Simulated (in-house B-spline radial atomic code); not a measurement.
# Excitations of Cn⁵⁰⁺ as exact exchange is dialled in

Aim: follow the lowest excitations, the threshold and the polarisability of Cn⁵⁰⁺ as the share of exact exchange in a PBE hybrid goes from none to all.

The numbers are computed with in-house B-spline radial atomic code version 1 (linear response of a closed shell, each method with its own adiabatic kernel; spin-free one-electron X2C, finite nucleus; B-spline basis; no spin-orbit coupling, no double excitations; only terms of natural parity, (−1)^L, with L up to 3 are computed), except any that are marked as measured or tabulated.

### Step 1. Starting point

| Quantity | Value |
| --- | --- |
| element | copernicium (Z = 112) |
| charge | +50 |
| configuration | [Kr] 4d10 4f14 5s2 (from the isoelectronic series) |
| runs | 0 % exact exchange; 10 % exact exchange; 20 % exact exchange; 30 % exact exchange; 40 % exact exchange; 50 % exact exchange; 60 % exact exchange; 70 % exact exchange; 80 % exact exchange; 90 % exact exchange; 100 % exact exchange |

Outer shells as boxes (Hund's rule):

Cn⁵⁰⁺
```
[Kr] core
4d [↑↓][↑↓][↑↓][↑↓][↑↓]
4f [↑↓][↑↓][↑↓][↑↓][↑↓][↑↓][↑↓]
5s [↑↓]
```

Rows of excitations, here in order of energy, give L, multiplicity, 0 for full response or 1 for Tamm-Dancoff, hole, particle, weight of that channel, energy (hartree) and multipole strength; threshold is minus the highest occupied level of the method. polarisability lists the dipole (1), quadrupole (2) and octupole (3) values; f_sum adds the dipole strengths of the shells that respond, at most the outer three principal shells; real and imaginary give α at real and imaginary frequencies.

### Step 2. 0 % exact exchange

Settings, as recorded:

```ini
Z = 112
electrons = 62.0
configuration = [Kr] 4d10 4f14 5s2
hamiltonian = x2c
method = pbeh
box_radius = 2.65
exact_exchange_fraction = 0.0
rms_radius = 6.071585889341805
intervals = 62
```

The run is started by

```console
$ python run_td.py task.json out
```

The settings of every run stand in task.json; they run in order.

Results of the run (chosen fields of its result record, rounded):

```text
{
  "status": "converged",
  "c6 [hartree bohr^6]": 0.009167941,
  "f_sum": 54.6359,
  "imaginary [hartree, bohr^3]": {
    "u": [0.0, 10.9, 25.5, 43.7, 72.8, 109.0, 164.0, 255.0, 364.0, 546.0, 911.0, 1820.0],
    "alpha": [0.0240151, 0.0166448, 0.00962849, 0.00628704, 0.00375553, 0.00225106, 0.00123521, 0.000604389, 0.000327833, 0.000158447, 6.09643e-05, 1.60165e-05]
  },
  "real [hartree, bohr^3]": {"omega": [1.23, 3.09, 4.94, 6.79, 8.64, 9.87, 11.1], "alpha": [0.0241812, 0.0251209, 0.0271628, 0.0311541, 0.0397538, 0.0529647, 0.0927504]},
  "excitations": [
    [1, 3, 0, "5s", "5p", 1.0, 11.5959, 0.0],
    [1, 3, 1, "5s", "5p", 1.0, 11.5973, 0.0],
    [1, 1, 0, "5s", "5p", 0.998, 12.3435, 2.4665],
    [1, 1, 1, "5s", "5p", 0.999, 12.39, 2.7374],
    [2, 3, 0, "5s", "5d", 1.0, 21.6089, 0.0],
    [2, 3, 1, "5s", "5d", 1.0, 21.6098, 0.0],
    [2, 1, 0, "5s", "5d", 1.0, 21.9383, 0.76106],
    [2, 1, 1, "5s", "5d", 1.0, 21.943, 0.7765],
    [2, 3, 0, "4f", "5p", 1.0, 25.5275, 0.0],
    [2, 3, 1, "4f", "5p", 1.0, 25.5282, 0.0],
    [2, 1, 0, "4f", "5p", 1.0, 25.6892, 0.097244],
    [2, 1, 1, "4f", "5p", 1.0, 25.6908, 0.098652],
    [3, 3, 0, "5s", "5f", 1.0, 30.2078, 0.0],
    [3, 3, 1, "5s", "5f", 1.0, 30.2085, 0.0],
    "... 82 more rows left out ..."
  ],
  "polarisability [au]": {"1": 0.02401514, "2": 0.002413491, "3": 0.000387885},
  "threshold [hartree]": 91.93386,
  "highest [hartree]": ["5s", -91.93386],
  "lowest_empty [hartree]": -80.19944,
  "responding_from_n": 3,
  "orbital_gaps [hartree]": {"5s-6s": 35.41264, "5s-5p": 11.73442, "5s-5d": 21.74269, "5s-5f": 30.34763}
}
```

Wall time 3.5 s (1 thread of Arm Neoverse N1, shared host); peak memory 0.18 GiB.

The first dipole-allowed state is 5s→5p ¹P, 335.88 eV (f = 2.47). Without spin-orbit coupling the levels of so heavy an atom are a model. α = 0.02402 bohr³.

The same in eV, as far as full and Tamm-Dancoff orders agree and the box is not felt:

```csv
state,weight,full (eV),Tamm-Dancoff (eV),f
5s→5p ³P,1.00,315.54,315.58,-
5s→5p ¹P,1.00,335.88,337.15,2.47
5s→5d ³D,1.00,588.01,588.03,-
5s→5d ¹D,1.00,596.97,597.10,-
4f→5p ³D,1.00,694.64,694.66,-
4f→5p ¹D,1.00,699.04,699.08,-
5s→5f ³F,1.00,821.99,822.02,-
5s→5f ¹F,1.00,827.22,827.24,-
5s→6s ³S,1.00,961.96,961.96,-
4f→5d ³P,1.00,966.26,966.29,-
5s→6s ¹S,1.00,967.07,967.20,-
4f→5d ³F,1.00,967.56,967.57,-
4f→5d ¹F,1.00,969.86,969.87,-
4f→5d ¹P,1.00,976.29,976.56,0.686
```

### Step 3. 10 % exact exchange

The settings differ from step 2 so:

```diff
@@ -6,3 +6,3 @@
 box_radius = 2.65
-exact_exchange_fraction = 0.0
+exact_exchange_fraction = 0.1
 rms_radius = 6.071585889341805
```

Result record:

```text
{
  "status": "converged",
  "c6 [hartree bohr^6]": 0.009190529,
  "f_sum": 54.6366,
  "excitations": [
    [1, 3, 0, "5s", "5p", 1.0, 11.5673, 0.0],
    [1, 3, 1, "5s", "5p", 1.0, 11.5691, 0.0],
    [1, 1, 0, "5s", "5p", 0.998, 12.3168, 2.4682],
    [1, 1, 1, "5s", "5p", 0.999, 12.362, 2.7334],
    [2, 3, 0, "5s", "5d", 1.0, 21.6072, 0.0],
    [2, 3, 1, "5s", "5d", 1.0, 21.6081, 0.0],
    [2, 1, 0, "5s", "5d", 1.0, 21.9366, 0.76199],
    [2, 1, 1, "5s", "5d", 1.0, 21.9414, 0.77749],
    [2, 3, 0, "4f", "5p", 1.0, 25.5877, 0.0],
    [2, 3, 1, "4f", "5p", 1.0, 25.5884, 0.0],
    [2, 1, 0, "4f", "5p", 1.0, 25.7501, 0.097575],
    [2, 1, 1, "4f", "5p", 1.0, 25.7516, 0.099005],
    "... 84 more rows left out ..."
  ],
  "polarisability [au]": {"1": 0.02408654, "2": 0.002413872, "3": 0.0003878792},
  "threshold [hartree]": 91.99475,
  "highest [hartree]": ["5s", -91.99475],
  "lowest_empty [hartree]": -80.09956,
  "orbital_gaps [hartree]": {"5s-6s": 35.55479, "5s-5p": 11.8952, "5s-5d": 21.92331, "5s-5f": 30.53282}
}
```

Run time: 4.8 s. Hardware: 1 thread of Arm Neoverse N1, shared host; peak memory 0.18 GiB.

Lowest ¹P state: 5s→5p ¹P at 335.16 eV, oscillator strength 2.47. Without spin-orbit coupling the levels of so heavy an atom are a model. α = 0.02409 bohr³.

### Step 4. 20 % exact exchange

The settings differ from step 3 so:

```diff
@@ -6,3 +6,3 @@
 box_radius = 2.65
-exact_exchange_fraction = 0.1
+exact_exchange_fraction = 0.2
 rms_radius = 6.071585889341805
```

Result record:

```text
{
  "status": "converged",
  "c6 [hartree bohr^6]": 0.009213437,
  "f_sum": 54.6373,
  "excitations": [
    [1, 3, 0, "5s", "5p", 1.0, 11.5385, 0.0],
    [1, 3, 1, "5s", "5p", 1.0, 11.5408, 0.0],
    [1, 1, 0, "5s", "5p", 0.998, 12.29, 2.4698],
    [1, 1, 1, "5s", "5p", 0.999, 12.334, 2.7294],
    [2, 3, 0, "5s", "5d", 1.0, 21.6054, 0.0],
    [2, 3, 1, "5s", "5d", 1.0, 21.6063, 0.0],
    [2, 1, 0, "5s", "5d", 1.0, 21.9348, 0.76292],
    [2, 1, 1, "5s", "5d", 1.0, 21.9396, 0.77847],
    [2, 3, 0, "4f", "5p", 1.0, 25.6478, 0.0],
    [2, 3, 1, "4f", "5p", 1.0, 25.6485, 0.0],
    [2, 1, 0, "4f", "5p", 1.0, 25.8108, 0.097906],
    [2, 1, 1, "4f", "5p", 1.0, 25.8124, 0.099357],
    "... 84 more rows left out ..."
  ],
  "polarisability [au]": {"1": 0.02415878, "2": 0.002414268, "3": 0.000387876},
  "threshold [hartree]": 92.05556,
  "highest [hartree]": ["5s", -92.05556],
  "lowest_empty [hartree]": -79.99979,
  "orbital_gaps [hartree]": {"5s-6s": 35.69666, "5s-5p": 12.05578, "5s-5d": 22.10364, "5s-5f": 30.71771}
}
```

Wall time 4.8 s (1 thread of Arm Neoverse N1, shared host); peak memory 0.18 GiB.

The first dipole-allowed state is 5s→5p ¹P, 334.43 eV (f = 2.47). Without spin-orbit coupling the levels of so heavy an atom are a model. α = 0.02416 bohr³.

### Step 5. 30 % exact exchange

The settings differ from step 4 so:

```diff
@@ -6,3 +6,3 @@
 box_radius = 2.65
-exact_exchange_fraction = 0.2
+exact_exchange_fraction = 0.3
 rms_radius = 6.071585889341805
```

Result record:

```text
{
  "status": "converged",
  "c6 [hartree bohr^6]": 0.00923667,
  "f_sum": 54.638,
  "excitations": [
    [1, 3, 0, "5s", "5p", 1.0, 11.5097, 0.0],
    [1, 3, 1, "5s", "5p", 1.0, 11.5125, 0.0],
    [1, 1, 0, "5s", "5p", 0.998, 12.263, 2.4715],
    [1, 1, 1, "5s", "5p", 0.999, 12.3059, 2.7254],
    [2, 3, 0, "5s", "5d", 1.0, 21.6036, 0.0],
    [2, 3, 1, "5s", "5d", 1.0, 21.6045, 0.0],
    [2, 1, 0, "5s", "5d", 1.0, 21.9329, 0.76385],
    [2, 1, 1, "5s", "5d", 1.0, 21.9378, 0.77945],
    "... 88 more rows left out ..."
  ],
  "polarisability [au]": {"1": 0.02423186, "2": 0.002414678, "3": 0.0003878755},
  "threshold [hartree]": 92.11629,
  "highest [hartree]": ["5s", -92.11629],
  "lowest_empty [hartree]": -79.90013,
  "orbital_gaps [hartree]": {"5s-6s": 35.83824, "5s-5p": 12.21616, "5s-5d": 22.28368, "5s-5f": 30.90228}
}
```

Wall time 4.7 s (1 thread of Arm Neoverse N1, shared host); peak memory 0.18 GiB.

The first dipole-allowed state is 5s→5p ¹P, 333.69 eV (f = 2.47). Without spin-orbit coupling the levels of so heavy an atom are a model. α = 0.02423 bohr³.

### Step 6. 40 % exact exchange

The settings differ from step 5 so:

```diff
@@ -6,3 +6,3 @@
 box_radius = 2.65
-exact_exchange_fraction = 0.3
+exact_exchange_fraction = 0.4
 rms_radius = 6.071585889341805
```

Result record:

```text
{
  "status": "converged",
  "c6 [hartree bohr^6]": 0.009260232,
  "f_sum": 54.6387,
  "excitations": [
    [1, 3, 0, "5s", "5p", 1.0, 11.4806, 0.0],
    [1, 3, 1, "5s", "5p", 1.0, 11.4841, 0.0],
    [1, 1, 0, "5s", "5p", 0.998, 12.2359, 2.4731],
    [1, 1, 1, "5s", "5p", 0.999, 12.2777, 2.7214],
    [2, 3, 0, "5s", "5d", 1.0, 21.6016, 0.0],
    [2, 3, 1, "5s", "5d", 1.0, 21.6025, 0.0],
    [2, 1, 0, "5s", "5d", 1.0, 21.931, 0.76477],
    [2, 1, 1, "5s", "5d", 1.0, 21.9359, 0.78042],
    [2, 3, 0, "4f", "5p", 1.0, 25.7678, 0.0],
    [2, 3, 1, "4f", "5p", 1.0, 25.7687, 0.0],
    [2, 1, 0, "4f", "5p", 1.0, 25.9322, 0.09857],
    [2, 1, 1, "4f", "5p", 1.0, 25.9338, 0.10006],
    [3, 3, 0, "5s", "5f", 1.0, 30.2287, 0.0],
    [3, 3, 1, "5s", "5f", 1.0, 30.2295, 0.0],
    [3, 1, 0, "5s", "5f", 1.0, 30.4202, 0.23973],
    [3, 1, 1, "5s", "5f", 1.0, 30.4214, 0.24097],
    "... 80 more rows left out ..."
  ],
  "polarisability [au]": {"1": 0.02430582, "2": 0.002415103, "3": 0.0003878776},
  "threshold [hartree]": 92.17694,
  "highest [hartree]": ["5s", -92.17694],
  "lowest_empty [hartree]": -79.80059,
  "orbital_gaps [hartree]": {"5s-6s": 35.97953, "5s-5p": 12.37635, "5s-5d": 22.46344, "5s-5f": 31.08653}
}
```

Wall time 4.7 s (1 thread of Arm Neoverse N1, shared host); peak memory 0.18 GiB.

Lowest ¹P state: 5s→5p ¹P at 332.96 eV, oscillator strength 2.47. Without spin-orbit coupling the levels of so heavy an atom are a model. α = 0.02431 bohr³.

(Part 1 of 2 ends here.)
